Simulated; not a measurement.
# C, C63N defect cell: relaxing cell and atoms, single point, relaxing the atoms and phonons, part 2 of 3

Aim: for C, C63N defect cell, 6 runs in a chain (relaxing cell and atoms, single point, relaxing the atoms and phonons).

DFT LDA, scalar-relativistic, plane waves, PAW. The steps go on from the part before.

## (3) Single point

It takes the final geometry of step 2: a supercell is built.

input.yaml reads:

```yaml
crystal:
  lattice:
    - [7.0634703473, 0.0, 0.0]
    - [0.0, 7.0634703473, 0.0]
    - [0.0, 0.0, 7.0634703473]
  atoms:
    - { symbol: C, position: [0.5, 0.0, 0.0] }
    - { symbol: C, position: [0.75, 0.25, 0.0] }
    - { symbol: C, position: [0.75, 0.0, 0.25] }
    - { symbol: C, position: [0.0, 0.0, 0.0] }
    - { symbol: C, position: [0.25, 0.25, 0.0] }
    - { symbol: C, position: [0.5, 0.5, 0.0] }
    - { symbol: C, position: [0.75, 0.75, 0.0] }
    - { symbol: C, position: [0.25, 0.0, 0.25] }
    - { symbol: C, position: [0.5, 0.25, 0.25] }
    - { symbol: C, position: [0.75, 0.5, 0.25] }
    - { symbol: C, position: [0.5, 0.0, 0.5] }
    - { symbol: C, position: [0.75, 0.25, 0.5] }
    - { symbol: C, position: [0.75, 0.0, 0.75] }
    - { symbol: C, position: [0.0, 0.5, 0.0] }
    - { symbol: C, position: [0.25, 0.75, 0.0] }
    - { symbol: C, position: [0.0, 0.25, 0.25] }
    - { symbol: C, position: [0.25, 0.5, 0.25] }
    - { symbol: C, position: [0.5, 0.75, 0.25] }
    - { symbol: C, position: [0.0, 0.0, 0.5] }
    - { symbol: C, position: [0.25, 0.25, 0.5] }
    - { symbol: C, position: [0.5, 0.5, 0.5] }
    - { symbol: C, position: [0.75, 0.75, 0.5] }
    - { symbol: C, position: [0.25, 0.0, 0.75] }
    - { symbol: C, position: [0.5, 0.25, 0.75] }
    - { symbol: C, position: [0.75, 0.5, 0.75] }
    - { symbol: C, position: [0.0, 0.75, 0.25] }
    - { symbol: C, position: [0.0, 0.5, 0.5] }
    - { symbol: C, position: [0.25, 0.75, 0.5] }
    - { symbol: C, position: [0.0, 0.25, 0.75] }
    - { symbol: C, position: [0.25, 0.5, 0.75] }
    - { symbol: C, position: [0.5, 0.75, 0.75] }
    - { symbol: C, position: [0.0, 0.75, 0.75] }
    - { symbol: C, position: [0.625, 0.125, 0.125] }
    - { symbol: C, position: [0.875, 0.375, 0.125] }
    - { symbol: C, position: [0.875, 0.125, 0.375] }
    - { symbol: C, position: [0.125, 0.125, 0.125] }
    - { symbol: C, position: [0.375, 0.375, 0.125] }
    - { symbol: C, position: [0.625, 0.625, 0.125] }
    - { symbol: C, position: [0.875, 0.875, 0.125] }
    - { symbol: C, position: [0.375, 0.125, 0.375] }
    - { symbol: C, position: [0.625, 0.375, 0.375] }
    - { symbol: C, position: [0.875, 0.625, 0.375] }
    - { symbol: C, position: [0.625, 0.125, 0.625] }
    - { symbol: C, position: [0.875, 0.375, 0.625] }
    - { symbol: C, position: [0.875, 0.125, 0.875] }
    - { symbol: C, position: [0.125, 0.625, 0.125] }
    - { symbol: C, position: [0.375, 0.875, 0.125] }
    - { symbol: C, position: [0.125, 0.375, 0.375] }
    - { symbol: C, position: [0.375, 0.625, 0.375] }
    - { symbol: C, position: [0.625, 0.875, 0.375] }
    - { symbol: C, position: [0.125, 0.125, 0.625] }
    - { symbol: C, position: [0.375, 0.375, 0.625] }
    - { symbol: C, position: [0.625, 0.625, 0.625] }
    - { symbol: C, position: [0.875, 0.875, 0.625] }
    - { symbol: C, position: [0.375, 0.125, 0.875] }
    - { symbol: C, position: [0.625, 0.375, 0.875] }
    - { symbol: C, position: [0.875, 0.625, 0.875] }
    - { symbol: C, position: [0.125, 0.875, 0.375] }
    - { symbol: C, position: [0.125, 0.625, 0.625] }
    - { symbol: C, position: [0.375, 0.875, 0.625] }
    - { symbol: C, position: [0.125, 0.375, 0.875] }
    - { symbol: C, position: [0.375, 0.625, 0.875] }
    - { symbol: C, position: [0.625, 0.875, 0.875] }
    - { symbol: C, position: [0.125, 0.875, 0.875] }
scf:
  occupations: { method: gaussian, width: 0.02 }
output:
  forces: true
  stress: true
  eigenvalues: true
hamiltonian:
  xc: lda
kpoints:
  mp_grid: { grid: [2, 2, 2], shift: [0.5, 0.5, 0.5] }
```

Run with:

```bash
$ dft run input.yaml --threads 4 --pin off --max-ram 12288MiB --backend cpu --events-out ev --progress --plain --runs-dir out
```

What it wrote, cut to the lines that bear on the results:

```text
[...]
SCF converged after 6 iterations
Free energy (F): -15551.546030 eV
[...]
E sigma→0 (E₀):  -15551.546030 eV
Fermi energy:    15.765470 eV
[...]
--- Forces (eV/Å), atoms counted from 1 ---
  atom   1  C      0.00000000    -0.00000000     0.00000000
  atom   2  C      0.00000000     0.00000000    -0.00000000
  atom   3  C      0.00000000     0.00000000     0.00000000
  atom   4  C      0.00000000     0.00000000     0.00000000
  atom   5  C     -0.00000000    -0.00000000    -0.00000000
  atom   6  C      0.00000000    -0.00000000     0.00000000
  atom   7  C      0.00000000     0.00000000    -0.00000000
  atom   8  C      0.00000000    -0.00000000    -0.00000000
[...]
--- Stress (GPa, compression-positive) ---
        0.005309      -0.000000       0.000000
        0.000000       0.005309      -0.000000
        0.000000      -0.000000       0.005309
  P = ⅓ Tr σ = 0.0053 GPa (0.053 kbar)
--- Band table (eV) ---
[...]
```

It took 1.9 s on 4 threads of Arm Neoverse V1, shared host; peak memory 0.63 GiB.

## (4) Relaxing the atoms: C63N defect cell, moments +

It takes the final geometry of step 3: atom 1 becomes N; 2 atoms are set at new places; starting moments are set anew.

input.yaml, as its differences from that of step 3:

```diff
@@ -6,3 +6,3 @@
   atoms:
-    - { symbol: C, position: [0.5, 0.0, 0.0] }
+    - { symbol: "N", position: [0.485, -0.015, -0.015] }
     - { symbol: C, position: [0.75, 0.25, 0.0] }
@@ -38,3 +38,3 @@
     - { symbol: C, position: [0.0, 0.75, 0.75] }
-    - { symbol: C, position: [0.625, 0.125, 0.125] }
+    - { symbol: C, position: [0.64, 0.14, 0.14], spin: 1.0 }
     - { symbol: C, position: [0.875, 0.375, 0.125] }
@@ -70,2 +70,4 @@
     - { symbol: C, position: [0.125, 0.875, 0.875] }
+magnetization:
+  spin_polarized: true
 scf:
@@ -74,4 +76,5 @@
   forces: true
-  stress: true
+  stress: false
   eigenvalues: true
+  populations: true
 hamiltonian:
@@ -80 +83,4 @@
   mp_grid: { grid: [2, 2, 2], shift: [0.5, 0.5, 0.5] }
+relax:
+  f_tol: 0.005
+  adjacent_minimum: "off"
```

Run with:

```bash
$ dft run input.yaml --threads 4 --pin off --max-ram 12288MiB --backend cpu --events-out ev --progress --plain --runs-dir out
```

What it wrote, cut to the lines that bear on the results:

```text
Warning: RAYON_NUM_THREADS=4 ignored (pool sized by the plan → 4); use --threads N
[...]
[... 1 set-up line as earlier in the session ...]
Pseudopotential: N, paw, valence charge 5, recommended cutoff 420 eV (normal), N.paw
[... 2 set-up lines as earlier in the session ...]
[...]
Crystal: 64 atoms, lattice volume = 352.415 Å³
Basis set: ecut = 420 eV, 6931 PW (Γ)
[...]
    50      C      3.9886     0.0058
    51      C      3.9860     0.0004
    52      C      3.9886     0.0058
    53      C      3.9860     0.0004
    54      C      3.9005    -0.0031
    55      C      3.9858     0.0086
    56      C      3.9860     0.0004
    57      C      3.9860     0.0004
    58      C      3.9873     0.0005
    59      C      3.9910     0.0027
    60      C      3.9860     0.0004
    61      C      3.9910     0.0027
    62      C      3.9005    -0.0031
    63      C      3.9910     0.0027
  spilling = 0.003437 (of n_electrons = 257.000000)
```

It took 81 s on 4 threads of Arm Neoverse V1, shared host; peak memory 1.5 GiB.

Step by step:

| step | E - E(step 1) (eV/cell) | largest force component (eV/Å) |
| --- | --- | --- |
| 1 | 0.0000 | 1.2632 |
| 2 | -0.2048 | 0.4856 |
| 3 | -0.2332 | 0.1086 |
| 4 | -0.2353 | 0.0590 |
| 5 | -0.2359 | 0.0041 |
| 6 | -0.2359 | 0.0040 |

Step 1 is the start.

## (5) Phonons

It takes the final geometry of step 4.

input.yaml reads:

```yaml
crystal:
  lattice:
    - [7.0634703473, 0.0, 0.0]
    - [0.0, 7.0634703473, 0.0]
    - [0.0, 0.0, 7.0634703473]
  atoms:
    - { symbol: "N", position: [0.4818709652, -0.0181290348, -0.0181290348] }
    - { symbol: C, position: [0.7524048562, 0.2524048562, 0.0033783943] }
    - { symbol: C, position: [0.7524048562, 0.0033783943, 0.2524048562] }
    - { symbol: C, position: [-0.0006956327, 7.3552e-06, 7.3552e-06] }
    - { symbol: C, position: [0.251644207, 0.2476723759, 0.0007893519] }
    - { symbol: C, position: [0.5000073552, 0.4993043673, 7.3552e-06] }
    - { symbol: C, position: [0.7476723759, 0.751644207, 0.0007893519] }
    - { symbol: C, position: [0.251644207, 0.0007893519, 0.2476723759] }
    - { symbol: C, position: [0.5033783943, 0.2524048562, 0.2524048562] }
    - { symbol: C, position: [0.7507317361, 0.5015101201, 0.2507317361] }
    - { symbol: C, position: [0.5000073552, 7.3552e-06, 0.4993043673] }
    - { symbol: C, position: [0.7507317361, 0.2507317361, 0.5015101201] }
    - { symbol: C, position: [0.7476723759, 0.0007893519, 0.751644207] }
    - { symbol: C, position: [0.0009226992, 0.5009226992, 0.0005069601] }
    - { symbol: C, position: [0.2473188324, 0.7473188324, -0.0010047741] }
    - { symbol: C, position: [0.0015101201, 0.2507317361, 0.2507317361] }
    - { symbol: C, position: [0.2506286159, 0.4997615097, 0.2495530599] }
    - { symbol: C, position: [0.5007893519, 0.751644207, 0.2476723759] }
    - { symbol: C, position: [0.0009226992, 0.0005069601, 0.5009226992] }
    - { symbol: C, position: [0.2506286159, 0.2495530599, 0.4997615097] }
    - { symbol: C, position: [0.5005069601, 0.5009226992, 0.5009226992] }
    - { symbol: C, position: [0.7495530599, 0.7506286159, 0.4997615097] }
    - { symbol: C, position: [0.2473188324, -0.0010047741, 0.7473188324] }
    - { symbol: C, position: [0.5007893519, 0.2476723759, 0.751644207] }
    - { symbol: C, position: [0.7495530599, 0.4997615097, 0.7506286159] }
    - { symbol: C, position: [-0.0002384903, 0.7506286159, 0.2495530599] }
    - { symbol: C, position: [0.000121997, 0.500121997, 0.500121997] }
    - { symbol: C, position: [0.2497246573, 0.7497246573, 0.4987120166] }
    - { symbol: C, position: [-0.0002384903, 0.2495530599, 0.7506286159] }
    - { symbol: C, position: [0.2497246573, 0.4987120166, 0.7497246573] }
    - { symbol: C, position: [0.4989952259, 0.7473188324, 0.7473188324] }
    - { symbol: C, position: [-0.0012879834, 0.7497246573, 0.7497246573] }
    - { symbol: C, position: [0.6443796893, 0.1443796893, 0.1443796893], spin: 1.0 }
    - { symbol: C, position: [0.8778823765, 0.3778823765, 0.1254492718] }
    - { symbol: C, position: [0.8778823765, 0.1254492718, 0.3778823765] }
    - { symbol: C, position: [0.1253025579, 0.1249825805, 0.1249825805] }
    - { symbol: C, position: [0.3765360142, 0.3740279377, 0.1252010061] }
    - { symbol: C, position: [0.6249825805, 0.6253025579, 0.1249825805] }
    - { symbol: C, position: [0.8740279377, 0.8765360142, 0.1252010061] }
    - { symbol: C, position: [0.3765360142, 0.1252010061, 0.3740279377] }
    - { symbol: C, position: [0.6254492718, 0.3778823765, 0.3778823765] }
    - { symbol: C, position: [0.8752813246, 0.6260603265, 0.3752813246] }
    - { symbol: C, position: [0.6249825805, 0.1249825805, 0.6253025579] }
    - { symbol: C, position: [0.8752813246, 0.3752813246, 0.6260603265] }
    - { symbol: C, position: [0.8740279377, 0.1252010061, 0.8765360142] }
    - { symbol: C, position: [0.1245773059, 0.6245773059, 0.1247976709] }
    - { symbol: C, position: [0.3726851741, 0.8726851741, 0.1190160283] }
    - { symbol: C, position: [0.1260603265, 0.3752813246, 0.3752813246] }
    - { symbol: C, position: [0.3751543486, 0.6256725179, 0.3739263307] }
    - { symbol: C, position: [0.6252010061, 0.8765360142, 0.3740279377] }
    - { symbol: C, position: [0.1245773059, 0.1247976709, 0.6245773059] }
    - { symbol: C, position: [0.3751543486, 0.3739263307, 0.6256725179] }
    - { symbol: C, position: [0.6247976709, 0.6245773059, 0.6245773059] }
    - { symbol: C, position: [0.8739263307, 0.8751543486, 0.6256725179] }
    - { symbol: C, position: [0.3726851741, 0.1190160283, 0.8726851741] }
    - { symbol: C, position: [0.6252010061, 0.3740279377, 0.8765360142] }
    - { symbol: C, position: [0.8739263307, 0.6256725179, 0.8751543486] }
    - { symbol: C, position: [0.1256725179, 0.8751543486, 0.3739263307] }
    - { symbol: C, position: [0.1247125025, 0.6247125025, 0.6247125025] }
    - { symbol: C, position: [0.3742669656, 0.8742669656, 0.623175628] }
    - { symbol: C, position: [0.1256725179, 0.3739263307, 0.8751543486] }
    - { symbol: C, position: [0.3742669656, 0.623175628, 0.8742669656] }
    - { symbol: C, position: [0.6190160283, 0.8726851741, 0.8726851741] }
    - { symbol: C, position: [0.123175628, 0.8742669656, 0.8742669656] }
magnetization:
  spin_polarized: true
scf:
  occupations: { method: gaussian, width: 0.02 }
output:
  forces: true
  stress: false
  eigenvalues: true
  populations: true
hamiltonian:
  xc: lda
kpoints:
  mp_grid: { grid: [2, 2, 2], shift: [0.5, 0.5, 0.5] }
phonons:
  supercell: [1, 1, 1]
  displaced_sites: [0, 32, 46, 54, 62]
```

Run with:

```bash
$ dft run input.yaml --threads 4 --pin off --max-ram 12288MiB --backend cpu --events-out ev --progress --plain --runs-dir out
```

What it wrote, cut to the lines that bear on the results:

```text
Warning: RAYON_NUM_THREADS=4 ignored (pool sized by the plan → 4); use --threads N
[...]
[... 4 set-up lines as earlier in the session ...]
[...]
Crystal: 64 atoms, lattice volume = 352.415 Å³
Basis set: ecut = 420 eV, 6931 PW (Γ)
[...]
    50      C      3.9886     0.0058
    51      C      3.9860     0.0004
    52      C      3.9886     0.0058
    53      C      3.9860     0.0004
    54      C      3.9005    -0.0031
    55      C      3.9858     0.0086
    56      C      3.9860     0.0004
    57      C      3.9860     0.0004
    58      C      3.9873     0.0005
    59      C      3.9910     0.0027
    60      C      3.9860     0.0004
    61      C      3.9910     0.0027
    62      C      3.9005    -0.0031
    63      C      3.9910     0.0027
  spilling = 0.003437 (of n_electrons = 257.000000)
```

Run time: 2.3 min. Hardware: 4 threads of Arm Neoverse V1, shared host; peak memory 1.6 GiB.

[end of part 2 of 3]
